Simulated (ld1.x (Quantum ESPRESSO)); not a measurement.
# Niobium: generating and testing an RRKJ potential

Task: generate the file, and judge it by its errors in other configurations, its logarithmic derivatives, its ghosts and its cutoff.

Method: ld1.x (Quantum ESPRESSO) 7.5, PBE, scalar-relativistic.

### Step 1. Settings

Typed settings, in words:

```
element                        : niobium (Nb, Z = 41)
type                           : norm-conserving RRKJ (Kleinman–Bylander form)
frozen core                    : [Ar] 3d10
valence charge                 : 13
reference configuration        : 4s2 4p6 4d4.5 5s0.5 5p0
partial waves                  : 4s (bound): rc 2.10 bohr; 4p (bound): rc 2.85 bohr; 4d (bound): rc 2.60 bohr
occupied shells without a wave : 5s
local potential                : the d channel
core correction                : Bessel-smoothed model core, default radius (core density twice the valence density)
```

The nodes and maxima of the atom's own shells, from an earlier all-electron run, set the scale for the radii.

All-electron outer shells of the reference configuration (PBE, scalar-relativistic, ld1.x):

| shell | level (eV) | outermost node (bohr) | outermost maximum (bohr) |
| --- | --- | --- | --- |
| 3p | -345.81 | 0.17 | 0.39 |
| 3d | -195.25 | – | 0.33 |
| 4s | -57.41 | 0.53 | 1.04 |
| 4p | -33.59 | 0.54 | 1.12 |
| 5s | -3.70 | 1.41 | 3.12 |
| 4d | -2.41 | 0.55 | 1.51 |
| 5p | -0.98 | 1.64 | 4.42 |

### Step 2. Generation

File Nb.in:

```
 &input
   title='Nb', zed=41., rel=1, dft='PBE', iswitch=3,
   config='[Kr] 4d4.5 5s0.5 5p0',
   nld=3, rlderiv=3.10, eminld=-6.0, emaxld=5.0, deld=0.02
 /
 &inputp
   pseudotype=2, tm=.false., lloc=2,
   nlcc=.true., new_core_ps=.true.,
   file_pseudopw='Nb.UPF', file_wfcaegen='ae.wfc', file_wfcncgen='nc.wfc', file_beta='beta', file_chi='chi'
 /
3
4S  1  0   2.00   0.00  2.10  2.10  0.0
4P  2  1   6.00   0.00  2.85  2.85  0.0
4D  3  2   4.50   0.00  2.60  2.60  0.0
 &test
   configts(1)='4s2 4p6 4d4.5 5s0.5 5p0'
 /
```

Command:

```console
$ ld1.x < Nb.in > Nb.out
```

What the program wrote to Nb.out (without the banner and most projector matrices):

```text
     Program LD1 v.7.5
     --------------------------- All-electron run ----------------------------

     Nb
     scalar relativistic calculation

     atomic number is 41.00
     dft =PBE   lsd =0 sic =0 latt =0  beta=0.20 tr2=1.0E-14
     Exchange-correlation= PBE
                           (   1   4   3   4   0   0   0)
     mesh =1227 r(mesh) = 100.62774 a.u. xmin = -7.00 dx = 0.01250
     1 Ry =  13.60569312 eV, c = 137.03599908

     n l     nl                  e(Ry)          e(Ha)          e(eV)
     1 0     1S 1( 2.00)     -1382.3350      -691.1675    -18807.6255
     2 0     2S 1( 2.00)      -193.2870       -96.6435     -2629.8034
     2 1     2P 1( 6.00)      -172.5777       -86.2889     -2348.0393
     3 0     3S 1( 2.00)       -32.1867       -16.0934      -437.9226
     3 1     3P 1( 6.00)       -25.4166       -12.7083      -345.8109
     4 0     4S 1( 2.00)        -4.2195        -2.1098       -57.4097
     4 1     4P 1( 6.00)        -2.4689        -1.2345       -33.5911
     3 2     3D 1(10.00)       -14.3509        -7.1755      -195.2546
     4 2     4D 1( 4.50)        -0.1773        -0.0887        -2.4129
     5 0     5S 1( 0.50)        -0.2716        -0.1358        -3.6957
     5 1     5P 1( 0.00)        -0.0719        -0.0360        -0.9786

     final scf error:  5.7E-15 reached in  35 iterations

     Etot =   -7639.188137 Ry,   -3819.594068 Ha, -103936.449496 eV

     Ekin =    7865.543464 Ry,    3932.771732 Ha,  107016.170611 eV
     Encl =  -18407.168810 Ry,   -9203.584405 Ha, -250442.290097 eV
     Eh   =    3139.867873 Ry,    1569.933936 Ha,   42720.078726 eV
     Exc  =    -237.430663 Ry,    -118.715331 Ha,   -3230.408737 eV

     normalization and overlap integrals

     s(1S/1S) =  1.000000  <r> =   0.0361  <r2> =    0.0018  r(max) =   0.0235
     s(2S/2S) =  1.000000  <r> =   0.1580  <r2> =    0.0294  r(max) =   0.1335
     s(2P/2P) =  1.000000  <r> =   0.1377  <r2> =    0.0232  r(max) =   0.1066
     s(3S/3S) =  1.000000  <r> =   0.4432  <r2> =    0.2251  r(max) =   0.3961
     s(3P/3P) =  1.000000  <r> =   0.4458  <r2> =    0.2314  r(max) =   0.3912
     s(4S/4S) =  1.000000  <r> =   1.1607  <r2> =    1.5292  r(max) =   1.0371
     s(4P/4P) =  1.000000  <r> =   1.3069  <r2> =    1.9643  r(max) =   1.1179
     s(3D/3D) =  1.000000  <r> =   0.4330  <r2> =    0.2261  r(max) =   0.3325
     s(4D/4D) =  1.000000  <r> =   2.3141  <r2> =    6.9651  r(max) =   1.5090
     s(5S/5S) =  1.000000  <r> =   3.8132  <r2> =   16.7881  r(max) =   3.1156
     s(5P/5P) =  1.000000  <r> =   5.7394  <r2> =   39.0259  r(max) =   4.4213

     ------------------------ End of All-electron run ------------------------

     --------------------- Generating NC pseudopotential ---------------------

      Generating local pot.: lloc=2, matching radius rcloc =   2.6000

      Computing core charge for nlcc:

       r > 0.76 : true rho core
      Core charge pseudized with two Bessel functions
      Integrated core pseudo-charge :  15.67

      Wfc   4S  rcut= 2.088  Estimated cut-off energy=       31.30 Ry
      This function has    0 nodes for 0 < r <    2.088

      Wfc   4P  rcut= 2.819  Estimated cut-off energy=       23.75 Ry
      This function has    0 nodes for 0 < r <    2.819

     ------------------- End of pseudopotential generation -------------------

     [... the all-electron block is printed once more ...]


     Computing logarithmic derivative in   3.09627

       Warning: n=1, l=0 expected 0 nodes, found 1
       Setting wfc to zero for this iteration
       (This warning will only be printed once per wavefunction)

       Warning: n=2, l=1 expected 0 nodes, found 1
       Setting wfc to zero for this iteration
       (This warning will only be printed once per wavefunction)

     Computing logarithmic derivative in   3.09627
     Computing the partial wave expansion
     R is outside the sphere for l=    0 j= 0.00
     R is outside the sphere for l=    1 j= 0.00
       no projector for channel:   2

     ---------------------- Testing the pseudopotential ----------------------

     Nb
     scalar relativistic calculation

     atomic number is 41.00   valence charge is 13.00
     dft =PBE   lsd =0 sic =0 latt =0  beta=0.20 tr2=1.0E-14
     mesh =1227 r(mesh) = 100.62774 xmin = -7.00 dx = 0.01250

     n l     nl             e AE (Ry)        e PS (Ry)    De AE-PS (Ry)
     1 0     4S   1( 2.00)       -4.21954       -4.21954       -0.00000
     2 1     4P   1( 6.00)       -2.46890       -2.46890       -0.00000
     3 2     4D   1( 4.50)       -0.17735       -0.17735        0.00000
     2 0     5S   1( 0.50)       -0.27163       -0.32713        0.05550  !
     3 1     5P   1( 0.00)       -0.07193       -0.06458       -0.00735  !

     eps = 7.4E-15  iter = 15

     Etot =   -7639.188137 Ry,   -3819.594068 Ha, -103936.449496 eV
     Etotps =  -168.516575 Ry,     -84.258287 Ha,   -2292.784804 eV

     Ekin =      34.220264 Ry,      17.110132 Ha,     465.590408 eV
     Encl =    -228.933435 Ry,    -114.466717 Ha,   -3114.798060 eV
     Ehrt =      92.436519 Ry,      46.218259 Ha,    1257.662906 eV
     Ecxc =     -71.249991 Ry,     -35.624996 Ha,    -969.405516 eV
     (Ecc =     -55.163305 Ry,     -27.581653 Ha,    -750.535002 eV)
     Epseu=       5.010069 Ry,       2.505034 Ha,      68.165458 eV

     ---------------------- End of pseudopotential test ----------------------
```

Run time: 1.4 s. Hardware: 1 thread of Neoverse-V2, shared host. This counts the later configuration tests of the new file too.

All-electron and pseudo partial waves u(r) = r·R(r), from the program's wave files:

```tsv
r (bohr)	4p AE	4p PS
0.143	0.1202	0.0333
0.285	-0.4794	0.1272
0.428	-0.3605	0.2689
0.570	0.0901	0.4362
0.713	0.5211	0.6074
0.855	0.8091	0.7577
0.998	0.9553	0.8710
1.140	0.9896	0.9342
1.283	0.9511	0.9455
1.425	0.8718	0.9088
1.568	0.7733	0.8343
1.710	0.6714	0.7365
1.853	0.5729	0.6280
1.995	0.4836	0.5225
2.138	0.4041	0.4268
2.280	0.3357	0.3464
2.423	0.2771	0.2808
2.565	0.2281	0.2289
2.708	0.1869	0.1869
2.850	0.1529	0.1529
2.992	0.1248	0.1248
3.135	0.1015	0.1015
3.278	0.0824	0.0824
3.420	0.0670	0.0670
3.563	0.0542	0.0542
3.705	0.0439	0.0439
```

### Step 3. Configuration tests

File Nb.test.in:

```
 &input
   title='Nb', zed=41., rel=1, dft='PBE', iswitch=2,
   config='[Kr] 4d4.5 5s0.5 5p0'
 /
 &test
   file_pseudo='Nb.UPF', nconf=8,
   configts(1)='4s2 4p6 4d4.5 5s0.5 5p0',
   configts(2)='4s2 4p6 4d4 5s1 5p0',
   configts(3)='4s2 4p6 4d4 5s0 5p0',
   configts(4)='4s2 4p6 4d3 5s0 5p0',
   configts(5)='4s2 4p6 4d2 5s0 5p0',
   configts(6)='4s2 4p6 4d1 5s0 5p0',
   configts(7)='4s2 4p6 4d5 5s0 5p0',
   configts(8)='4s2 4p5 4d4 5s1 5p0'
 /
```

Command:

```console
$ ld1.x < Nb.test.in > Nb.test.out
```

Nb.test.out, the pseudopotential blocks, each with the warnings that came before it:

```text
     Warning: n=1, l=0 expected 0 nodes, found 1
     Warning: n=2, l=1 expected 0 nodes, found 1
     ---------------------- Testing the pseudopotential ----------------------

     Nb
     scalar relativistic calculation

     atomic number is 41.00   valence charge is 13.00
     dft =PBE   lsd =0 sic =0 latt =0  beta=0.20 tr2=1.0E-14
     mesh =1227 r(mesh) = 100.62774 xmin = -7.00 dx = 0.01250

     n l     nl             e AE (Ry)        e PS (Ry)    De AE-PS (Ry)
     1 0     4S   1( 2.00)       -4.21954       -4.21954       -0.00000
     2 1     4P   1( 6.00)       -2.46890       -2.46890       -0.00000
     3 2     4D   1( 4.50)       -0.17735       -0.17735        0.00000
     2 0     5S   1( 0.50)       -0.27163       -0.32713        0.05550  !
     3 1     5P   1( 0.00)       -0.07193       -0.06458       -0.00735  !

     eps = 3.6E-15  iter = 19

     Etot =   -7639.188137 Ry,   -3819.594068 Ha, -103936.449497 eV
     Etotps =  -168.516576 Ry,     -84.258288 Ha,   -2292.784819 eV

     Ekin =      34.220262 Ry,      17.110131 Ha,     465.590387 eV
     Encl =    -228.933435 Ry,    -114.466717 Ha,   -3114.798060 eV
     Ehrt =      92.436519 Ry,      46.218260 Ha,    1257.662914 eV
     Ecxc =     -71.249991 Ry,     -35.624996 Ha,    -969.405514 eV
     (Ecc =     -55.163305 Ry,     -27.581653 Ha,    -750.535002 eV)
     Epseu=       5.010068 Ry,       2.505034 Ha,      68.165454 eV

     ---------------------- End of pseudopotential test ----------------------

     ---------------------- Testing the pseudopotential ----------------------

     Nb
     [...]
     n l     nl             e AE (Ry)        e PS (Ry)    De AE-PS (Ry)
     1 0     4S   1( 2.00)       -4.29183       -4.26374       -0.02810  !
     2 1     4P   1( 6.00)       -2.53723       -2.51547       -0.02176  !
     3 2     4D   1( 4.00)       -0.22345       -0.21006       -0.01339  !
     2 0     5S   1( 1.00)       -0.29265       -0.34277        0.05012  !
     3 1     5P   1( 0.00)       -0.08164       -0.06849       -0.01316  !

     eps = 5.6E-15  iter = 18

     Etot =   -7639.229153 Ry,   -3819.614576 Ha, -103937.007546 eV
     Etotps =  -168.587310 Ry,     -84.293655 Ha,   -2293.747210 eV
     dEtot_ae =      -0.041016 Ry
     dEtot_ps =      -0.070734 Ry,   Delta E=       0.029719 Ry

     [...]
     ---------------------- End of pseudopotential test ----------------------

     ---------------------- Testing the pseudopotential ----------------------

     Nb
     [...]
     n l     nl             e AE (Ry)        e PS (Ry)    De AE-PS (Ry)
     1 0     4S   1( 2.00)       -4.76327       -4.80115        0.03789  !
     2 1     4P   1( 6.00)       -3.01133       -3.04265        0.03133  !
     3 2     4D   1( 4.00)       -0.68415       -0.70831        0.02416  !
     2 0     5S   1( 0.00)       -0.69244       -0.79365        0.10121  !
     3 1     5P   1( 0.00)       -0.42277       -0.42210       -0.00067

     eps = 9.8E-15  iter = 21

     Etot =   -7638.741336 Ry,   -3819.370668 Ha, -103930.370459 eV
     Etotps =  -168.025852 Ry,     -84.012926 Ha,   -2286.108176 eV
     dEtot_ae =       0.446801 Ry
     dEtot_ps =       0.490724 Ry,   Delta E=      -0.043923 Ry

     [...]
     ---------------------- End of pseudopotential test ----------------------

     ---------------------- Testing the pseudopotential ----------------------

     Nb
     [...]
     n l     nl             e AE (Ry)        e PS (Ry)    De AE-PS (Ry)
     1 0     4S   1( 2.00)       -5.57804       -5.62455        0.04651  !
     2 1     4P   1( 6.00)       -3.81260       -3.84978        0.03718  !
     3 2     4D   1( 3.00)       -1.40379       -1.43707        0.03327  !
     2 0     5S   1( 0.00)       -1.24362       -1.40264        0.15902  !
     3 1     5P   1( 0.00)       -0.89815       -0.89176       -0.00639  !

     eps = 2.0E-15  iter = 22

     Etot =   -7637.709395 Ry,   -3818.854697 Ha, -103916.330190 eV
     Etotps =  -166.964854 Ry,     -83.482427 Ha,   -2271.672569 eV
     dEtot_ae =       1.478742 Ry
     dEtot_ps =       1.551722 Ry,   Delta E=      -0.072980 Ry

     [...]
     ---------------------- End of pseudopotential test ----------------------

     ---------------------- Testing the pseudopotential ----------------------

     Nb
     [...]
     n l     nl             e AE (Ry)        e PS (Ry)    De AE-PS (Ry)
     1 0     4S   1( 2.00)       -6.53694       -6.58642        0.04948  !
     2 1     4P   1( 6.00)       -4.75007       -4.78455        0.03447  !
     3 2     4D   1( 2.00)       -2.24874       -2.28564        0.03690  !
     2 0     5S   1( 0.00)       -1.87832       -2.11697        0.23866  !
     3 1     5P   1( 0.00)       -1.46106       -1.44347       -0.01760  !

     eps = 1.0E-15  iter = 14

     Etot =   -7635.892190 Ry,   -3817.946095 Ha, -103891.605858 eV
     Etotps =  -165.111965 Ry,     -82.555982 Ha,   -2246.462722 eV
     dEtot_ae =       3.295947 Ry
     dEtot_ps =       3.404611 Ry,   Delta E=      -0.108665 Ry

     [...]
     ---------------------- End of pseudopotential test ----------------------

     Warning: n=2, l=0 expected 1 nodes, found 2
     ---------------------- Testing the pseudopotential ----------------------

     Nb
     [...]
     n l     nl             e AE (Ry)        e PS (Ry)    De AE-PS (Ry)
     1 0     4S   1( 2.00)       -7.60329       -7.64805        0.04475  !
     2 1     4P   1( 6.00)       -5.78884       -5.80931        0.02047  !
     3 2     4D   1( 1.00)       -3.19116       -3.22313        0.03197  !
     2 0     5S   1( 0.00)       -2.57904       -2.92288        0.34385  !
     3 1     5P   1( 0.00)       -2.09353       -2.06236       -0.03117  !

     eps = 5.4E-15  iter = 12

     Etot =   -7633.179652 Ry,   -3816.589826 Ha, -103854.699896 eV
     Etotps =  -162.364020 Ry,     -81.182010 Ha,   -2209.075031 eV
     dEtot_ae =       6.008485 Ry
     dEtot_ps =       6.152556 Ry,   Delta E=      -0.144071 Ry

     [...]
     ---------------------- End of pseudopotential test ----------------------

     ---------------------- Testing the pseudopotential ----------------------

     Nb
     [...]
     n l     nl             e AE (Ry)        e PS (Ry)    De AE-PS (Ry)
     1 0     4S   1( 2.00)       -4.15974       -4.18275        0.02301  !
     2 1     4P   1( 6.00)       -2.41238       -2.42964        0.01725  !
     3 2     4D   1( 5.00)       -0.14045       -0.15066        0.01020  !
     2 0     5S   1( 0.00)       -0.25480       -0.31477        0.05998  !
     3 1     5P   1( 0.00)       -0.06511       -0.06235       -0.00275

     eps = 6.7E-15  iter = 27

     Etot =   -7639.135845 Ry,   -3819.567922 Ha, -103935.738028 eV
     Etotps =  -168.437993 Ry,     -84.218997 Ha,   -2291.715644 eV
     dEtot_ae =       0.052292 Ry
     dEtot_ps =       0.078583 Ry,   Delta E=      -0.026291 Ry

     [...]
     ---------------------- End of pseudopotential test ----------------------

     ---------------------- Testing the pseudopotential ----------------------

     Nb
     [...]
     n l     nl             e AE (Ry)        e PS (Ry)    De AE-PS (Ry)
     1 0     4S   1( 2.00)       -5.12540       -5.07988       -0.04552  !
     2 1     4P   1( 5.00)       -3.34492       -3.29603       -0.04889  !
     3 2     4D   1( 4.00)       -0.91365       -0.88544       -0.02821  !
     2 0     5S   1( 1.00)       -0.79171       -0.89233        0.10062  !
     3 1     5P   1( 0.00)       -0.48826       -0.45996       -0.02830  !

     eps = 7.3E-15  iter = 25

     Etot =   -7636.307646 Ry,   -3818.153823 Ha, -103897.258426 eV
     Etotps =  -165.698688 Ry,     -82.849344 Ha,   -2254.445499 eV
     dEtot_ae =       2.880491 Ry
     dEtot_ps =       2.817888 Ry,   Delta E=       0.062603 Ry

     [...]
     ---------------------- End of pseudopotential test ----------------------
```

Energies count from the reference configuration 4s2 4p6 4d4.5 5s0.5 5p0; the error is all-electron less pseudo. A star marks tests that logged a warning.

```csv
valence configuration,charge,ΔE all-electron (eV),error AE − PS (meV)
4s2 4p6 4d4 5s1 5p0,0,-0.558,+404
4s2 4p6 4d4 5s0 5p0,+1,6.079,-598
4s2 4p6 4d3 5s0 5p0,+2,20.119,-993
4s2 4p6 4d2 5s0 5p0,+3,44.844,-1478
4s2 4p6 4d1 5s0 5p0 *,+4,81.750,-1960
4s2 4p6 4d5 5s0 5p0,0,0.711,-358
4s2 4p5 4d4 5s1 5p0,+1,39.191,+852
```

### Step 4. Logarithmic derivatives

Taken from the files of the generation run. The phase is arctan(r·u′/u) with u = r·R, unwrapped, with energies in Ry. A pole is an energy at which the radial function vanishes at the test radius. The pseudo phase is shifted by a multiple of π to meet the all-electron one at the reference energy. Levels narrower than the energy grid can be missing from the poles. The last column is the largest difference on the grid between −1 and +1 Ry.

| channel | radius (bohr) | reference (Ry) | poles AE | poles PS | window around the reference with phases within 0.05 rad (Ry) | largest difference near zero (rad) |
| --- | --- | --- | --- | --- | --- | --- |
| s | 3.10 | -4.22 | -4.21, 1.47 | -4.21, 0.77, 4.82 | below -0.9 | 0.522 |
| p | 3.10 | -2.47 | -2.43, 2.42 | -2.43, 2.84 | below -0.2 | 0.340 |
| d | 3.10 | -0.18 | 0.16, 4.26 | 0.16, 4.56 | below 1.3 | 0.011 |

Phases (rad) along the scan:

```tsv
E (Ry)	s AE	s PS	d AE	d PS
-6.00	1.429	1.429	1.439	1.439
-5.48	1.421	1.421	1.433	1.433
-4.96	1.411	1.411	1.426	1.426
-4.44	1.390	1.390	1.417	1.417
-3.92	-1.740	-1.740	1.407	1.407
-3.40	-1.763	-1.762	1.395	1.395
-2.88	-1.786	-1.786	1.379	1.379
-2.36	-1.818	-1.818	1.358	1.359
-1.84	-1.866	-1.868	1.327	1.328
-1.32	-1.955	-1.963	1.274	1.276
-0.80	-2.170	-2.229	1.146	1.148
-0.28	-3.057	-3.579	-0.136	-0.134
0.24	-4.270	-4.499	-1.623	-1.620
0.76	-4.568	-4.710	-1.823	-1.812
1.28	-4.684	-4.834	-2.067	-2.024
1.80	-4.756	-4.992	-2.916	-2.664
2.32	-4.817	-5.518	-4.168	-4.007
2.84	-4.887	-7.242	-4.488	-4.429
3.36	-4.997	-7.637	-4.608	-4.573
3.88	-5.265	-7.755	-4.676	-4.649
4.40	-6.369	-7.818	-4.725	-4.699
4.92	-7.375	-7.862	-4.769	-4.740
```

### Step 5. Cutoff and ghost test in a Bessel basis

A separate test, outside the generator: the pseudo-atom's Hamiltonian at the reference potential is diagonalised in spherical Bessel functions j_l(qr) that vanish at 20 bohr, with q² up to the cutoff.

All-electron valence levels (Ry): 4s -4.2195, 5s -0.2716, 4p -2.4689, 5p -0.0719, 4d -0.1774. The lowest levels of each channel (Ry) by cutoff; the last column sums, over occupied levels, occupation times the distance from the level at 400 Ry. A positive value at high cutoff is not a bound level.

```tsv
cutoff (Ry)	s #1	s #2	p #1	p #2	d #1	f #1	Σ f·Δε (mRy)
8	-4.2036	-0.2890	-2.1573	-0.0526	0.0022	0.0996	2728.4
10	-4.2123	-0.3039	-2.3408	-0.0588	-0.0329	0.0996	1444.7
15	-4.2137	-0.3203	-2.4657	-0.0640	-0.1183	0.0996	300.0
18	-4.2169	-0.3251	-2.4686	-0.0643	-0.1576	0.0996	96.8
25	-4.2193	-0.3269	-2.4689	-0.0644	-0.1751	0.0996	11.2
30	-4.2195	-0.3271	-2.4689	-0.0645	-0.1771	0.0996	1.3
35	-4.2195	-0.3271	-2.4689	-0.0645	-0.1773	0.0996	0.4
40	-4.2195	-0.3271	-2.4689	-0.0645	-0.1773	0.0996	0.3
45	-4.2195	-0.3271	-2.4689	-0.0645	-0.1773	0.0996	0.2
400	-4.2195	-0.3271	-2.4689	-0.0645	-0.1774	0.0996	0.0
```

The sum stays within 10 mRy from 30 Ry and within 1 mRy from 35 Ry. The sum leaves out empty levels, which can need more. Ghost test: no level below the all-electron spectrum of its channel (s, p, d, f tested).

### Step 6. Outcome

```
                                                quantity                                                               value
               cutoffs for 10 and 1 mRy, occupied levels                                                     30 Ry and 35 Ry
                                            bound ghosts                                                          none found
                       largest miss of a reference level                                                        755 meV (5s)
                            largest test error (AE − PS)  -1960 meV, for 4s2 4p6 4d1 5s0 5p0 (one of 2 tests with a warning)
largest phase difference near zero energy, channels read                                                           0.522 rad
```

**Reading.** Already in the reference configuration the 5s level is off by 755 meV; it has no partial wave or projector of its own. The worst unpolarised test, 4s2 4p6 4d1 5s0 5p0, is off by 1960 meV on 81.7 eV; by total energies transferability rates as poor. That test lies far up in energy; among those under 40 eV, nearer to bonding, the largest error is 993 meV. The potential is soft on the atom at that tolerance: the looser tolerance needs 30 Ry. The slowest occupied level is 4d: taken alone it needs 30 Ry to come within 1 mRy, against 21 Ry for 5s. It is free of bound ghosts as far as tested. Near zero energy the largest phase difference among the channels read is 0.52 rad, in the s channel. All of this concerns the isolated atom, not yet a solid.
